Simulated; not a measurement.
# TiNb: a trial structure relaxed, part 2 of 3

The task: take a trial cell of TiNb to zero force and stress.

DFT PBE, scalar-relativistic, plane waves, PAW.

## (3) A loose first relaxation

File input.yaml:

```yaml
crystal:
  lattice:
    - [5.22728, 0.0, 0.0]
    - [0.0, 5.22728, 0.0]
    - [0.0, 0.0, 14.0]
  atoms:
    - { symbol: Ti, position: [0.5, 0.5, 0.5] }
    - { symbol: Nb, position: [0.0, 0.0, 0.5] }
  periodic: [true, true, false]
basis:
  ecutwfc: 420
kpoints:
  mp_grid: { grid: [4, 4, 1] }
hamiltonian:
  xc: pbe
scf:
  occupations: { method: gaussian, width: 0.1 }
  lower_state_search: "off"
output:
  forces: true
  stress: true
  eigenvalues: true
relax:
  adjacent_minimum: "off"
  f_tol: 0.04
  max_steps: 70
  cell: { stress_2d_tol: 0.16 }
```

The run is started by

```bash
$ dft run input.yaml --threads 1 --pin off --max-ram 2048MiB --backend cpu --events-out ev --progress --plain --runs-dir out
```

Output:

```text
Warning: crystal.periodic: the lattice vector that does not repeat stood 0.000° off the slab's normal, 14.000 Å along it as the deck builds it. The run solves the slab on a vector along the normal, 23.800 Å long, with every atom where it was (on the deck's vector they left 14.00 Å outside them, and the widest stretch free of ions among them is 0.00 Å). A fractional position that the run reports is one of the run's cell, which starts as this one, and not of the deck's: it goes into a deck with that cell's vectors. The slab on that cell runs as it stands in a deck that lists each atom with its symbol and moment, types crystal.periodic and leaves out crystal.checkpoint, crystal.saddle_side, crystal.structure_sha256, crystal.space_group, crystal.setting, crystal.reduce_to_primitive, crystal.supercell, crystal.defects and each atom's wyckoff. Where those keys changed the vectors of the plane, lay the indices of each lattice_plane and lattice_line anew on these rows. Along the normal they count this vector already. An outside_sphere can name other atoms there (type this run's as sites). In the order of the run's atom list the slab is: crystal.lattice: [[5.22728, 0.0, 0.0], [0.0, 5.22728, 0.0], [0.0, 0.0, 23.8]]; position: [0.49999999999999994, 0.49999999999999994, 0.2941176470588235]; position: [0.0, 0.0, 0.2941176470588235];
Warning: RAYON_NUM_THREADS=1 ignored (pool sized by the plan → 1); use --threads N
crystal.periodic: the lattice vector that does not repeat stood 0.000° off the slab's normal, 14.000 Å along it as the deck builds it. The run solves the slab on a vector along the normal, 23.800 Å long, with every atom where it was (on the deck's vector they left 14.00 Å outside them, and the widest stretch free of ions among them is 0.00 Å). A fractional position that the run reports is one of the run's cell, which starts as this one, and not of the deck's: it goes into a deck with that cell's vectors. The slab on that cell runs as it stands in a deck that lists each atom with its symbol and moment, types crystal.periodic and leaves out crystal.checkpoint, crystal.saddle_side, crystal.structure_sha256, crystal.space_group, crystal.setting, crystal.reduce_to_primitive, crystal.supercell, crystal.defects and each atom's wyckoff. Where those keys changed the vectors of the plane, lay the indices of each lattice_plane and lattice_line anew on these rows. Along the normal they count this vector already. An outside_sphere can name other atoms there (type this run's as sites). In the order of the run's atom list the slab is: crystal.lattice: [[5.22728, 0.0, 0.0], [0.0, 5.22728, 0.0], [0.0, 0.0, 23.8]]; position: [0.49999999999999994, 0.49999999999999994, 0.2941176470588235]; position: [0.0, 0.0, 0.2941176470588235];
Engine: dft, aarch64-unknown-linux-gnu
Pseudopotentials: kind: paw
Pseudopotential: Ti, paw, valence charge 12, recommended cutoff 420 eV (normal), Ti.paw
Pseudopotential: Nb, paw, valence charge 13, recommended cutoff 420 eV (normal), Nb.paw
Functional definition: PBE
  parameter kappa = 0.804
  parameter beta = 0.06672455060314922
  exchange = pbe_x(kappa = kappa, mu = beta*pi^2/3)
  correlation = pbe_c(beta = beta)
Crystal: 2 atoms, lattice volume = 650.322 Å³
Basis set: ecut = 420 eV, 12791 PW (Γ), exchange–correlation on 72×72×320 points (8 copies of the dense FFT grid, shifted against one another)
Bands: 17, of which v1, the nominal top of the filled ones, is band 13 counted from 1 (12 counted from 0)
Symmetry: 16 space group operations
Space group: P4/mmm (ITA 123), of the structure as read, at distance tolerance 8.7e-5 Å
k-points: 6 of 16
Non-local potential: Ti, projectors of the file, l = 0: 3, l = 1: 2, l = 2: 3, l = 3: 1
Non-local potential: Nb, projectors of the file, l = 0: 3, l = 1: 2, l = 2: 2, l = 3: 1
PAW form: soft (Blöchl's): semilocal exchange-correlation on the pseudo side does not see the compensation charge
PAW one-centre angular grid: Ti, 590 points (default); XC on 64 Gauss nodes
PAW one-centre angular grid: Nb, 590 points (default); XC on 64 Gauss nodes
Initial density: superposition of atomic densities (neutral atoms: chi_scale 0, normalization atom), corrected by the library's trained network
Initial wavefunctions: pseudopotential atomic-orbital guess
Functional: x = pbe(κ = 0.804, μ = 0.2195149727645171), c = pbe(β = 0.06672455060314922)
SCF iter   1: F=—  HF=-7041.400737 eV  |F-HF|=—  |Δ(HF+E_count)|=         —  Δρ=3.52e-3  dr2=5.34e-2  ethr=1.77e-3  ⟨swp⟩=7.2  Hψ=580  notcnv=0
preconditioner: auto → LDOS  [metal: Δε(μ)=0.045 eV  Ē_g=0.833 eV  σ=0.100 eV  W_gap=0.25  n_scr=40 (ndim 8)  ℏωp=4.4 eV  f_vac=0.766  D(μ)=19.85/eV (n_scr^D=128)  β→1.0]
SCF iter   2: F=—  HF=-7041.406241 eV  |F-HF|=—  |Δ(HF+E_count)|=   5.50e-3  Δρ=2.61e-3  dr2=1.01e-1  ethr=2.14e-4  ⟨swp⟩=3.0  Hψ=224  notcnv=0
SCF iter   3: F=—  HF=-7041.407964 eV  |F-HF|=—  |Δ(HF+E_count)|=   1.72e-3  Δρ=1.57e-3  dr2=1.39e-2  ethr=2.14e-4  ⟨swp⟩=1.8  Hψ=125  notcnv=0
SCF iter   4: F=—  HF=-7041.409373 eV  |F-HF|=—  |Δ(HF+E_count)|=   1.41e-3  Δρ=2.35e-3  dr2=7.88e-2  ethr=5.56e-5  ⟨swp⟩=3.2  Hψ=163  notcnv=0  recentre
SCF iter   5: F=—  HF=-7041.408165 eV  |F-HF|=—  |Δ(HF+E_count)|=   1.21e-3  Δρ=7.01e-4  dr2=6.40e-3  ethr=5.56e-5  ⟨swp⟩=1.8  Hψ=121  notcnv=0
SCF iter   6: F=—  HF=-7041.408095 eV  |F-HF|=—  |Δ(HF+E_count)|=   6.96e-5  Δρ=2.73e-4  dr2=1.27e-3  ethr=2.56e-5  ⟨swp⟩=1.2  Hψ=103  notcnv=0
SCF iter   7: F=—  HF=-7041.408092 eV  |F-HF|=—  |Δ(HF+E_count)|=   3.15e-6  Δρ=9.49e-5  dr2=1.42e-4  ethr=5.08e-6  ⟨swp⟩=2.0  Hψ=135  notcnv=0
SCF iter   8: F=—  HF=-7041.408100 eV  |F-HF|=—  |Δ(HF+E_count)|=   8.22e-6  Δρ=3.85e-5  dr2=1.66e-5  ethr=5.68e-7  ⟨swp⟩=1.8  Hψ=117  notcnv=0
SCF iter   9: F=—  HF=-7041.408168 eV  |F-HF|=—  |Δ(HF+E_count)|=   6.74e-5  Δρ=1.13e-5  dr2=2.43e-6  ethr=6.65e-8  ⟨swp⟩=2.2  Hψ=130  notcnv=0
SCF iter  10: F=—  HF=-7041.408168 eV  |F-HF|=—  |Δ(HF+E_count)|=   2.48e-7  Δρ=3.67e-6  dr2=1.96e-7  ethr=9.71e-9  ⟨swp⟩=2.0  Hψ=132  notcnv=0
SCF iter  11: F=-7041.408168 eV  HF=-7041.408168 eV  |F-HF|=2.15e-9  |Δ(HF+E_count)|=   5.90e-8  Δρ=1.53e-6  dr2=2.19e-8  ethr=4.00e-10  ⟨swp⟩=8.2  Hψ=475  notcnv=0
SCF 1 converged in 11 iterations: F = -7041.408168 eV  dr2 = 2.19e-8
relax step   1: F+E_penalty+E_count = -7041.40816816 eV  Δ(F+E_penalty+E_count) = +0.000e0 eV  max|allowed force component| = 3.019e-24 eV/Å  Δτ_max = 0.0000 Å  P = -5.842 N/m  Ω = 650.322 Å³  fix = [c, alpha, beta]  reactions: c -0.000 N/m  (11 SCF iters, dr2 threshold 1.00e-7 eV, accepted)
Crystal: 2 atoms, lattice volume = 588.461 Å³
Basis set: ecut = 420 eV, 11531 PW (Γ), exchange–correlation on 72×72×320 points (8 copies of the dense FFT grid, shifted against one another)
Initial density: handed on by an earlier stage of this run
Initial wavefunctions: those handed on with the density
SCF iter   1: F=—  HF=-7042.468577 eV  |F-HF|=—  |Δ(HF+E_count)|=         —  Δρ=7.72e-3  dr2=1.03e0  ethr=3.10e-3  ⟨swp⟩=10.8  Hψ=640  notcnv=0
preconditioner: auto → LDOS  [metal: Δε(μ)=0.074 eV  Ē_g=1.078 eV  σ=0.100 eV  W_gap=0.38  n_scr=40 (ndim 8)  ℏωp=4.6 eV  f_vac=0.768  D(μ)=17.71/eV (n_scr^D=120)  β→1.0]
SCF iter   2: F=—  HF=-7042.428709 eV  |F-HF|=—  |Δ(HF+E_count)|=   3.99e-2  Δρ=3.11e-3  dr2=5.61e-2  ethr=3.10e-3  ⟨swp⟩=1.2  Hψ=152  notcnv=0
SCF iter   3: F=—  HF=-7042.433817 eV  |F-HF|=—  |Δ(HF+E_count)|=   5.11e-3  Δρ=1.80e-3  dr2=2.02e-2  ethr=2.24e-4  ⟨swp⟩=2.7  Hψ=139  notcnv=0
SCF iter   4: F=—  HF=-7042.432009 eV  |F-HF|=—  |Δ(HF+E_count)|=   1.81e-3  Δρ=9.04e-4  dr2=1.01e-2  ethr=8.07e-5  ⟨swp⟩=1.8  Hψ=110  notcnv=0
SCF iter   5: F=—  HF=-7042.432603 eV  |F-HF|=—  |Δ(HF+E_count)|=   5.94e-4  Δρ=2.20e-4  dr2=3.14e-4  ethr=4.05e-5  ⟨swp⟩=1.5  Hψ=105  notcnv=0
SCF iter   6: F=—  HF=-7042.432708 eV  |F-HF|=—  |Δ(HF+E_count)|=   1.04e-4  Δρ=5.06e-5  dr2=2.00e-5  ethr=1.26e-6  ⟨swp⟩=2.7  Hψ=154  notcnv=0
SCF iter   7: F=—  HF=-7042.432757 eV  |F-HF|=—  |Δ(HF+E_count)|=   4.90e-5  Δρ=9.36e-6  dr2=1.35e-6  ethr=8.02e-8  ⟨swp⟩=2.7  Hψ=161  notcnv=0
SCF iter   8: F=—  HF=-7042.432758 eV  |F-HF|=—  |Δ(HF+E_count)|=   1.76e-6  Δρ=8.44e-6  dr2=8.93e-7  ethr=8.00e-10  ⟨swp⟩=9.7  Hψ=568  notcnv=0
SCF iter   9: F=-7042.432758 eV  HF=-7042.432758 eV  |F-HF|=4.74e-8  |Δ(HF+E_count)|=   1.09e-7  Δρ=3.01e-6  dr2=7.88e-8  ethr=8.00e-10  ⟨swp⟩=3.5  Hψ=354  notcnv=0
SCF 2 converged in 9 iterations: F = -7042.432758 eV  dr2 = 7.88e-8
relax step   2: F+E_penalty+E_count = -7042.43275839 eV  Δ(F+E_penalty+E_count) = -1.025e0 eV  max|allowed force component| = 4.424e-25 eV/Å  Δτ_max = 0.0000 Å  P = -6.791 N/m  Ω = 588.461 Å³  energy of the carried Pulay correction = +3.361e-4 eV  fix = [c, alpha, beta]  reactions: c -0.000 N/m  (9 SCF iters, dr2 threshold 2.00e-7 eV, accepted)
Crystal: 2 atoms, lattice volume = 529.691 Å³
Basis set: ecut = 420 eV, 10343 PW (Γ), exchange–correlation on 72×72×320 points (8 copies of the dense FFT grid, shifted against one another)
iter 1 solved again at ethr=2.86e-3 eV; its pass at ethr=3.10e-3 eV (dr2=7.14e-1 eV) is discarded
SCF iter   1: F=—  HF=-7043.586130 eV  |F-HF|=—  |Δ(HF+E_count)|=         —  Δρ=6.81e-3  dr2=6.98e-1  ethr=2.86e-3  ⟨swp⟩=1.0  Hψ=813  notcnv=0
preconditioner: auto → LDOS  [metal: Δε(μ)=0.098 eV  Ē_g=1.263 eV  σ=0.100 eV  W_gap=0.48  n_scr=40 (ndim 8)  ℏωp=4.8 eV  f_vac=0.769  D(μ)=13.32/eV (n_scr^D=96)  β→1.0]
SCF iter   2: F=—  HF=-7043.543452 eV  |F-HF|=—  |Δ(HF+E_count)|=   4.27e-2  Δρ=3.30e-3  dr2=4.73e-2  ethr=2.79e-3  ⟨swp⟩=2.0  Hψ=135  notcnv=0
SCF iter   3: F=—  HF=-7043.550320 eV  |F-HF|=—  |Δ(HF+E_count)|=   6.87e-3  Δρ=2.05e-3  dr2=2.57e-2  ethr=1.89e-4  ⟨swp⟩=2.7  Hψ=167  notcnv=0
SCF iter   4: F=—  HF=-7043.547458 eV  |F-HF|=—  |Δ(HF+E_count)|=   2.86e-3  Δρ=6.58e-4  dr2=4.41e-3  ethr=1.03e-4  ⟨swp⟩=1.7  Hψ=108  notcnv=0
SCF iter   5: F=—  HF=-7043.547863 eV  |F-HF|=—  |Δ(HF+E_count)|=   4.05e-4  Δρ=2.15e-4  dr2=2.19e-4  ethr=1.77e-5  ⟨swp⟩=2.3  Hψ=119  notcnv=0
SCF iter   6: F=—  HF=-7043.547903 eV  |F-HF|=—  |Δ(HF+E_count)|=   3.97e-5  Δρ=6.09e-5  dr2=3.43e-5  ethr=8.75e-7  ⟨swp⟩=2.3  Hψ=138  notcnv=0
SCF iter   7: F=—  HF=-7043.547979 eV  |F-HF|=—  |Δ(HF+E_count)|=   7.64e-5  Δρ=1.43e-5  dr2=2.69e-6  ethr=1.37e-7  ⟨swp⟩=2.2  Hψ=151  notcnv=0
SCF iter   8: F=—  HF=-7043.547980 eV  |F-HF|=—  |Δ(HF+E_count)|=   1.29e-6  Δρ=9.92e-6  dr2=8.92e-7  ethr=1.08e-8  ⟨swp⟩=3.0  Hψ=178  notcnv=0
SCF iter   9: F=-7043.547980 eV  HF=-7043.547980 eV  |F-HF|=1.17e-8  |Δ(HF+E_count)|=   1.88e-8  Δρ=2.91e-6  dr2=5.43e-8  ethr=8.00e-10  ⟨swp⟩=6.8  Hψ=545  notcnv=0
SCF 3 converged in 9 iterations: F = -7043.547980 eV  dr2 = 5.43e-8
relax step   3: F+E_penalty+E_count = -7043.54798044 eV  Δ(F+E_penalty+E_count) = -1.115e0 eV  max|allowed force component| = 0.000e0 eV/Å  Δτ_max = 0.0000 Å  P = -7.658 N/m  Ω = 529.691 Å³  energy of the carried Pulay correction = +6.881e-4 eV  fix = [c, alpha, beta]  reactions: c -0.000 N/m  (9 SCF iters, dr2 threshold 2.00e-7 eV, accepted)
[... 14 lines left out ...]
relax step   4: F+E_penalty+E_count = -7044.71467745 eV  Δ(F+E_penalty+E_count) = -1.167e0 eV  max|allowed force component| = 1.893e-29 eV/Å  Δτ_max = 0.0000 Å  P = -8.256 N/m  Ω = 474.013 Å³  energy of the carried Pulay correction = +1.056e-3 eV  fix = [c, alpha, beta]  reactions: c -0.000 N/m  (9 SCF iters, dr2 threshold 2.00e-7 eV, accepted)
[... 13 lines left out ...]
relax step   5: F+E_penalty+E_count = -7045.86365984 eV  Δ(F+E_penalty+E_count) = -1.149e0 eV  max|allowed force component| = 8.204e-29 eV/Å  Δτ_max = 0.0000 Å  P = -8.265 N/m  Ω = 421.425 Å³  energy of the carried Pulay correction = +1.438e-3 eV  fix = [c, alpha, beta]  reactions: c -0.000 N/m  (8 SCF iters, dr2 threshold 2.00e-7 eV, accepted)
[... 13 lines left out ...]
relax step   6: F+E_penalty+E_count = -7046.87652930 eV  Δ(F+E_penalty+E_count) = -1.013e0 eV  max|allowed force component| = 9.466e-30 eV/Å  Δτ_max = 0.0000 Å  P = -7.020 N/m  Ω = 371.928 Å³  energy of the carried Pulay correction = +1.833e-3 eV  fix = [c, alpha, beta]  reactions: c -0.000 N/m  (8 SCF iters, dr2 threshold 2.00e-7 eV, accepted)
[... 14 lines left out ...]
relax step   7: F+E_penalty+E_count = -7047.54809790 eV  Δ(F+E_penalty+E_count) = -6.716e-1 eV  max|allowed force component| = 2.209e-29 eV/Å  Δτ_max = 0.0000 Å  P = -3.125 N/m  Ω = 324.374 Å³  energy of the carried Pulay correction = +2.249e-3 eV  fix = [c, alpha, beta]  reactions: c -0.000 N/m  (8 SCF iters, dr2 threshold 2.00e-7 eV, accepted)
[... 15 lines left out ...]
relax step   8: F+E_penalty+E_count = -7047.60455273 eV  Δ(F+E_penalty+E_count) = -5.645e-2 eV  max|allowed force component| = 9.466e-30 eV/Å  Δτ_max = 0.0000 Å  P = +2.284 N/m  Ω = 292.521 Å³  energy of the carried Pulay correction = +2.549e-3 eV  fix = [c, alpha, beta]  reactions: c +0.000 N/m  (8 SCF iters, dr2 threshold 2.00e-7 eV, accepted)
[... 12 lines left out ...]
relax step   9: F+E_penalty+E_count = -7047.63735459 eV  Δ(F+E_penalty+E_count) = -3.280e-2 eV  max|allowed force component| = 2.367e-29 eV/Å  Δτ_max = 0.0000 Å  P = +0.018 N/m  Ω = 303.785 Å³  energy of the carried Pulay correction = +2.441e-3 eV  fix = [c, alpha, beta]  reactions: c +0.000 N/m  (6 SCF iters, dr2 threshold 2.00e-7 eV, accepted)
Basis set: ecut = 420 eV, 5883 PW (Γ), exchange–correlation on 48×48×320 points (8 copies of the dense FFT grid, shifted against one another)
Initial wavefunctions: pseudopotential atomic-orbital guess (no wavefunctions were taken with the density)
iter 1 solved again at ethr=2.97e-6 eV; its pass at ethr=3.10e-3 eV (dr2=7.43e-4 eV) is discarded
SCF iter   1: F=—  HF=-7047.635015 eV  |F-HF|=—  |Δ(HF+E_count)|=         —  Δρ=1.25e-4  dr2=5.84e-6  ethr=2.97e-6  ⟨swp⟩=5.2  Hψ=1093  notcnv=0
eigensolver tolerance schedule: the retry pair's looser diagonalisation over-reported the residual by 126.27 of it (diagonalisation noise at 0.14 of the residual, at the tolerance the schedule requests for it); recorded, not acted on — ethr = c·dr2/N_el stays at c = 1.0e-1
preconditioner: auto → LDOS  [insulator: Δε(μ)=0.201 eV  Ē_g=2.770 eV  σ=0.100 eV  W_gap=0.85  n_scr=24 (ndim 8)  ℏωp=6.4 eV  f_vac=0.772  D(μ)=1.02/eV (n_scr^D=4)  ε∞_Penn≈6.3  β→1.0]
SCF iter   2: F=—  HF=-7047.635172 eV  |F-HF|=—  |Δ(HF+E_count)|=   1.57e-4  Δρ=4.60e-5  dr2=7.98e-6  ethr=2.34e-8  ⟨swp⟩=3.5  Hψ=234  notcnv=0
SCF iter   3: F=—  HF=-7047.635178 eV  |F-HF|=—  |Δ(HF+E_count)|=   5.68e-6  Δρ=1.81e-5  dr2=1.19e-6  ethr=2.34e-8  ⟨swp⟩=3.3  Hψ=199  notcnv=0
SCF iter   4: F=—  HF=-7047.635202 eV  |F-HF|=—  |Δ(HF+E_count)|=   2.38e-5  Δρ=2.73e-6  dr2=1.52e-8  ethr=4.77e-9  ⟨swp⟩=2.8  Hψ=156  notcnv=0
SCF iter   5: F=—  HF=-7047.635202 eV  |F-HF|=—  |Δ(HF+E_count)|=   4.45e-8  Δρ=6.85e-7  dr2=3.03e-9  ethr=6.07e-11  ⟨swp⟩=3.8  Hψ=235  notcnv=0
SCF iter   6: F=—  HF=-7047.635202 eV  |F-HF|=—  |Δ(HF+E_count)|=   4.29e-9  Δρ=2.67e-7  dr2=2.67e-10  ethr=1.21e-11  ⟨swp⟩=3.2  Hψ=171  notcnv=0
SCF iter   7: F=-7047.635202 eV  HF=-7047.635202 eV  |F-HF|=1.18e-10  |Δ(HF+E_count)|=  6.66e-10  Δρ=4.04e-8  dr2=1.16e-11  ethr=1.00e-12  ⟨swp⟩=9.8  Hψ=552  notcnv=0
SCF 10 converged in 7 iterations: F = -7047.635202 eV  dr2 = 1.16e-11
relax step  10: F+E_penalty+E_count = -7047.63520193 eV  Δ(F+E_penalty+E_count) = +2.153e-3 eV  max|allowed force component| = 7.573e-29 eV/Å  Δτ_max = 0.0000 Å  P = +0.021 N/m  Ω = 303.785 Å³  fix = [c, alpha, beta]  reactions: c +0.000 N/m  stress off target by 2.07e-2 N/m on what of the cell is left free  SCF on the basis re-selected at this cell (its energy is not comparable with the rows above)  (7 SCF iters)
basis re-selected at this cell: Δ(F+E_penalty+E_count) = +2.153e-3 eV, ΔP = +0.002 N/m vs the last step (what re-selecting the basis moved, of the pressure what is left beyond the Pulay correction that the steps carried, after the strain that the cell walked since its last selection, with what the two solves' SCF thresholds leave and, on support functions, any second-order correction that the steps lacked; it is no measure of the basis error at this ecutwfc). The dense FFT grid was sized anew with the basis: this SCF ran on 24×24×160 points, the steps before it on 36×36×160, so part of this shift can come from that change (see relax.cell in the input reference). This SCF's stress stands 2.07e-2 N/m from its target on what of the cell is left free (relax.cell.stress_2d_tol is 1.60e-1 N/m) and its largest allowed force component is 7.57e-29 eV/Å (relax.f_tol is 4.00e-2 eV/Å): within both
SCF converged after 7 iterations
Free energy (F): -7047.635202 eV
Harris-Foulkes:  -7047.635202 eV  (|F-HF|=1.18e-10)
Internal energy: -7047.630080 eV  (E = F + TS)
E sigma→0 (E₀):  -7047.632641 eV
Entropy (-TS):   -0.005122 eV (-2.561 meV/atom)
Fermi energy:    -4.639999 eV
--- Per-component energies (eV) ---
  E_band       = -729.883314
  E_kinetic    = 668.270490
  E_local      = -25401.504252  (includes V_loc(G=0)·N_el)
  E_nonlocal   = 133.968545
  E_hartree    = 12241.157333
  E_xc         = -269.933006
  E_vxc        = -330.746336  (∫ρ·V_xc dr)
  E_paw        = -4123.457946  (= ΣΔE_a)
  E_vpaw       = -282.186902  (= ΣTr[D̂ρ^β])
  E_aug_tail   = 0.000131  (compensation charges beyond the density's cutoff)
  E_ewald      = 9703.868625
  E_smearing   = -0.005122  (= −TS)
  E_closure    = 0.000000  (closes the sum)
  Σ components = -7047.635202   (vs F -7047.635202, Δ=0.00e0)
--- Forces (eV/Å), atoms counted from 1 ---
  atom   1  Ti     0.00000000    -0.00000000     0.00000000
  atom   2  Nb     0.00000000     0.00000000     0.00000000
  max |Σ_I F_I| component: 1.51e-28 eV/Å
--- 2D stress c σ (N/m, compression-positive) ---
        0.020692      -0.000000      -0.000000
       -0.000000       0.020692       0.000000
       -0.000000       0.000000       0.000000
  P = ½ c Tr σ = 0.0207 N/m
--- Band table (eV; the first three rows and the last of 6) ---
  k-point 0: bands = ["-61.1648", "-59.0010", "-37.6230", "-37.6230", "-37.5214", "-35.2031", "-34.8946", "-34.8946", "-8.6334", "-8.1202", "-6.7844", "-5.4528", "-4.7407", "-4.7407", "-4.1961", "-1.7073", "-1.0587"]
  k-point 1: bands = ["-61.1488", "-59.0175", "-37.5507", "-37.5373", "-37.5110", "-35.2095", "-35.0629", "-35.0150", "-7.6148", "-7.1637", "-5.9470", "-5.0453", "-4.9223", "-4.3409", "-4.3033", "-2.2350", "-1.7332"]
  k-point 2: bands = ["-61.1326", "-59.0343", "-37.5004", "-37.4679", "-37.4432", "-35.2403", "-35.2160", "-35.1436", "-6.2388", "-5.4055", "-5.3144", "-4.5393", "-3.8844", "-3.7581", "-3.4444", "-3.3543", "-3.1356"]
  k-point 5: bands = ["-61.1274", "-59.0243", "-37.7879", "-37.7879", "-37.4952", "-35.2040", "-34.8505", "-34.8505", "-6.3724", "-6.3724", "-6.3514", "-5.5627", "-3.0663", "-2.9908", "-2.4201", "-2.0443", "-2.0443"]
--- Relaxed structure (9 steps of the walk, 9 accepted, 1 SCFs on fresh bases) ---
  F+E_penalty+E_count = -7047.63520193 eV   max|allowed force component| = 7.573e-29 eV/Å   (the final SCF, on the basis selected at the relaxed cell)
  cell:  # Å, volume = 303.7848 Å³
    - [3.572683387994808, -2.207803184822064e-33, -1.8886450504511103e-147]
    - [-2.207803184822064e-33, 3.572683387994808, -6.087581028513218e-113]
    - [-8.599071065781137e-147, -2.771698253749839e-112, 23.8]
  atoms:
    - { symbol: Ti, position: [0.49999999999999983, 0.49999999999999983, 0.29411764705882343] }
    - { symbol: Nb, position: [3.6843825661385353e-35, 2.5790678141445525e-34, 0.29411764705882343] }
```

Run time: 49 s. Hardware: 1 thread of Arm Neoverse V2, shared host; peak memory 0.63 GiB.

The steps of the relaxation:

```tsv
step	energy from step 1 (eV/cell)	largest force component (eV/Å)	area (Å²)
1	0.0000	0.0000	27.324
2	-1.0246	0.0000	24.725
3	-2.1398	0.0000	22.256
4	-3.3065	0.0000	19.916
5	-4.4555	0.0000	17.707
6	-5.4684	0.0000	15.627
7	-6.1399	0.0000	13.629
8	-6.1964	0.0000	12.291
9	-6.2292	0.0000	12.764
10	-6.2270	0.0000	12.764
```

Step 1 is the start. The plane-wave basis is chosen anew at step 10, where the geometry repeats and the energy can jump. The program itself set the box along c to 23.8 Å, to cut off the images.

```tsv
	before	after
a (Å)	5.227	3.573
b (Å)	5.227	3.573
γ (°)	90.0	90.0
area (Å²/atom)	13.66	6.38
thickness between outermost nuclei (Å)	0.00	0.00
shortest distance (Å)	3.696	2.526
layer group	p4/mmm (No. 61)	p4/mmm (No. 61)
```

## (4) Another rough relaxation

The end of the coarse run is the new start.

File input.yaml:

```yaml
crystal:
  lattice:
    - [3.572683388, 0.0, 0.0]
    - [0.0, 3.572683388, 0.0]
    - [0.0, 0.0, 23.8]
  atoms:
    - { symbol: Ti, position: [0.5, 0.5, 0.2941176471] }
    - { symbol: Nb, position: [0.0, 0.0, 0.2941176471] }
  periodic: [true, true, false]
basis:
  ecutwfc: 420
kpoints:
  mp_grid: { grid: [6, 6, 1] }
hamiltonian:
  xc: pbe
scf:
  occupations: { method: gaussian, width: 0.1 }
  lower_state_search: "off"
output:
  forces: true
  stress: true
  eigenvalues: true
relax:
  adjacent_minimum: "off"
  f_tol: 0.04
  max_steps: 70
  cell: { stress_2d_tol: 0.16 }
```

The run is started by

```bash
$ dft run input.yaml --threads 1 --pin off --max-ram 2048MiB --backend cpu --events-out ev --progress --plain --runs-dir out
```

Output, shortened:

```text
[...]
relax step   2: F+E_penalty+E_count = -7047.52230781 eV  Δ(F+E_penalty+E_count) = -6.547e-9 eV  max|allowed force component| = 1.775e-29 eV/Å  Δτ_max = 0.0000 Å  P = -0.058 N/m  Ω = 303.785 Å³  fix = [c, alpha, beta]  reactions: c +0.000 N/m  stress off target by 5.78e-2 N/m on what of [...]
SCF converged after 5 iterations
Free energy (F): -7047.522308 eV
[...]
E sigma→0 (E₀):  -7047.516840 eV
[...]
--- Relaxed structure (1 steps of the walk, 1 accepted, 1 SCFs on fresh bases) ---
  F+E_penalty+E_count = -7047.52230781 eV   max|allowed force component| = 1.775e-29 eV/Å   (the final SCF, on the basis selected at the relaxed cell)
  cell:  # Å, volume = 303.7848 Å³
    - [3.572683388, 0.0, 0.0]
    - [0.0, 3.572683388, 0.0]
    - [0.0, 0.0, 23.8]
  atoms:
    - { symbol: Ti, position: [0.5, 0.5, 0.2941176471] }
    - { symbol: Nb, position: [0.0, 0.0, 0.2941176471] }
```

Run time: 6.9 s. Hardware: 1 thread of Arm Neoverse V2, shared host; peak memory 0.46 GiB.

(Part 2 of 3 ends here.)
